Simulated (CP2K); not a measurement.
# PM3 run of C4H2Mg (SMILES C#[C][Mg][C]#C)

Aim: the energy difference between two shapes of C4H2Mg at PM3, from 2 runs. 

The results are computed with CP2K 2026.2.

3 further runs of the same task are left out: 1 that didn't finish, 2 set aside as unsound or not needed.

**1. The system as given**

C4H2Mg: 7 atoms, total charge 0, spin state singlet. As SMILES, `C#[C][Mg][C]#C`. The shape comes from GFN2-xTB, which is rough for such elements, and wasn't checked as a minimum.

Bond lengths: Mg1–C2 2.043 Å, C2–C3 1.204 Å, Mg1–C5 2.042 Å, C5–C6 1.204 Å, C3–H4 1.059 Å, C6–H7 1.059 Å. Angles: Mg1–C2–C3 179.7°, C2–Mg1–C5 179.4°, Mg1–C5–C6 179.7°, C2–C3–H4 179.9°, C5–C6–H7 179.8°.

**2. The energy at PM3**

qs.inp

```
&FORCE_EVAL
 METHOD Quickstep
 &DFT
  &QS
   METHOD PM3
   EPS_DEFAULT 1.0E-10
   &SE
    &COULOMB
     CUTOFF [angstrom] 50
     RC_RANGE [angstrom] 0
    &END
    &EXCHANGE
     CUTOFF [angstrom] 50
     RC_RANGE [angstrom] 0
    &END
   &END
  &END
  &POISSON
   PERIODIC NONE
   POISSON_SOLVER ANALYTIC
  &END
  &SCF
   SCF_GUESS ATOMIC
   EPS_SCF 1.0E-06
   MAX_SCF 100
   ADDED_MOS 2
   &DIAGONALIZATION
    ALGORITHM STANDARD
   &END
   &MIXING
    METHOD DIRECT_P_MIXING
    ALPHA 0.4
   &END
  &END
  &PRINT
   &MOMENTS
    PERIODIC F
    REFERENCE COM
    MAX_MOMENT 1
   &END
   &MO ON
    ENERGIES T
    OCCUPATION_NUMBERS T
    NDIGITS 6
    &EACH
     QS_SCF 0
    &END
    ADD_LAST NUMERIC
   &END
   &HIRSHFELD OFF
   &END
  &END
 &END
 &SUBSYS
  &CELL
   ABC 16 16 24.6
   PERIODIC NONE
  &END
  &COORD
   UNIT bohr
   Mg     0.0135682     0.0279868    -0.0001701
   C      0.0082581    -0.0076534     3.8599168
   C     -0.0044975    -0.0340340     6.1357707
   H     -0.0162516    -0.0544997     8.1361969
   C      0.0007937     0.0281002    -3.8596522
   C      0.0017385     0.0225255    -6.1356762
   H     -0.0035905     0.0175745    -8.1364048
  &END
  &TOPOLOGY
   &CENTER_COORDINATES
   &END
  &END
 &END
&END

&GLOBAL
 PROJECT qs
 RUN_TYPE ENERGY
 PRINT_LEVEL MEDIUM
&END
```

Launch:

```console
$ OMP_NUM_THREADS=1 cp2k.psmp -i qs.inp -o qs.out
```

Log:

```text
CP2K| version string:                                       CP2K version 2026.2
[...]
 GLOBAL| Method name                                                        CP2K
[...]
 GLOBAL| Run type                                                         ENERGY
[...]
                             - Atoms:                                          7
[...]
                             - Spherical basis functions:                     22
[...]
 Number of electrons:                                                         20
[...]
     1 P_Mix/Diag. 0.40E+00    0.0     0.99239996       -13.6597445070 -1.37E+01
[...]
    15 DIIS/Diag.  0.19E-06    0.0     0.00000049       -19.2263716180 -1.25E-11
  *** SCF run converged in    15 steps ***
  Core-core repulsion energy [eV]:                            784.88740053718641
  Core Hamiltonian energy [eV]:                              -809.62441909064694
  Two-electron integral energy [eV]:                         -996.87831942522416
  Electronic energy [eV]:                                   -1308.06357880325913
  Total energy [eV]:                                         -523.17617826607272
  Atomic reference energy [eV]:                               529.29780703362587
  Heat of formation [kcal/mol]:                               141.16812418801268
[...]
 SE_DIPOLE| Moment [Debye]         -0.01579636      -0.03500408       0.00196318
 SE_DIPOLE| Derivative [a.u.]       0.00000000       0.00000000       0.00000000
 ENERGY| Total FORCE_EVAL ( QS ) energy [hartree]            -19.226371617995419
[...]
```

Run time: 0.26 s. Hardware: 1 thread of Arm Neoverse V1, shared host.

**3. The distorted shape at the same level**

run.inp

```
&GLOBAL
   PROJECT run
   RUN_TYPE ENERGY
   PRINT_LEVEL MEDIUM
&END GLOBAL

&FORCE_EVAL
   METHOD QUICKSTEP
   &DFT
      &QS
         METHOD PM3
         EPS_DEFAULT 1.0E-10
         &SE
            &COULOMB
               CUTOFF [angstrom] 50
               RC_RANGE [angstrom] 0
            &END COULOMB
            &EXCHANGE
               CUTOFF [angstrom] 50
               RC_RANGE [angstrom] 0
            &END EXCHANGE
         &END SE
      &END QS
      &POISSON
         PERIODIC NONE
         POISSON_SOLVER ANALYTIC
      &END POISSON
      &SCF
         SCF_GUESS ATOMIC
         EPS_SCF 1.0E-06
         MAX_SCF 100
         ADDED_MOS 2
         &DIAGONALIZATION
            ALGORITHM STANDARD
         &END DIAGONALIZATION
         &MIXING
            METHOD DIRECT_P_MIXING
            ALPHA 0.4
         &END MIXING
      &END SCF
      &PRINT
         &MOMENTS
            PERIODIC F
            REFERENCE COM
            MAX_MOMENT 1
         &END MOMENTS
         &MO ON
            ENERGIES T
            OCCUPATION_NUMBERS T
            NDIGITS 6
            &EACH
               QS_SCF 0
            &END EACH
            ADD_LAST NUMERIC
         &END MO
         &HIRSHFELD OFF
         &END HIRSHFELD
      &END PRINT
   &END DFT
   &SUBSYS
      &CELL
         ABC 16.2 16.1 24.5
         PERIODIC NONE
      &END CELL
      &COORD
         UNIT bohr
         Mg     0.2304389     0.0847126     0.0286105
         C     -0.0030878     0.0881557     3.7613487
         C     -0.0093976     0.0323918     6.2713604
         H      0.1605984    -0.1727947     8.0904580
         C     -0.0627162     0.0698235    -3.9397350
         C     -0.1543736     0.0863567    -6.1945657
         H      0.0540008    -0.1322525    -8.0288983
      &END COORD
      &TOPOLOGY
         &CENTER_COORDINATES
         &END CENTER_COORDINATES
      &END TOPOLOGY
   &END SUBSYS
&END FORCE_EVAL
```

Launch:

```console
$ OMP_NUM_THREADS=1 cp2k.psmp run.inp > run.out
```

Log:

```text
CP2K| version string:                                       CP2K version 2026.2
[...]
 GLOBAL| Method name                                                        CP2K
[...]
 GLOBAL| Run type                                                         ENERGY
[...]
                             - Atoms:                                          7
[...]
                             - Spherical basis functions:                     22
[...]
 Number of electrons:                                                         20
[...]
     1 P_Mix/Diag. 0.40E+00    0.0     0.99190567       -13.6930284904 -1.37E+01
[...]
    16 DIIS/Diag.  0.60E-07    0.0     0.00000007       -19.1848699571 -1.55E-12
  *** SCF run converged in    16 steps ***
  Core-core repulsion energy [eV]:                            779.60911533177909
  Core Hamiltonian energy [eV]:                              -807.73207197658598
  Two-electron integral energy [eV]:                         -987.84780798944166
  Electronic energy [eV]:                                   -1301.65597597130682
  Total energy [eV]:                                         -522.04686063952772
  Atomic reference energy [eV]:                               529.29780703362587
  Heat of formation [kcal/mol]:                               167.21080939571578
[...]
 SE_DIPOLE| Moment [Debye]         -0.98890740       0.23615470      -0.58969714
 SE_DIPOLE| Derivative [a.u.]       0.00000000       0.00000000       0.00000000
 ENERGY| Total FORCE_EVAL ( QS ) energy [hartree]            -19.184869957054612
[...]
```

Run time: 0.26 s. Hardware: 1 thread of Arm Neoverse V1, shared host.

**4. Summary of results**

Level: PM3.

| quantity | value |
| --- | --- |
| first shape: total energy | -19.22637 Eh |
| first shape: dipole moment | 0.04 D |
| first shape: HOMO energy | -10.71 eV |
| first shape: LUMO energy | -1.57 eV |
| first shape: HOMO–LUMO gap | 9.14 eV |
| first shape: heat of formation | 141.2 kcal/mol |
| distorted shape: total energy | -19.18487 Eh |
| distorted shape: dipole moment | 1.18 D |
| distorted shape: HOMO energy | -10.05 eV |
| distorted shape: LUMO energy | -1.67 eV |
| distorted shape: HOMO–LUMO gap | 8.38 eV |
| distorted shape: heat of formation | 167.2 kcal/mol |
| energy change with the atoms displaced | 1.129 eV |

What this shows: With the atoms displaced the energy rises by 1.13 eV (109 kJ/mol). The first shape isn't relaxed at this level, so the change isn't measured from a minimum.
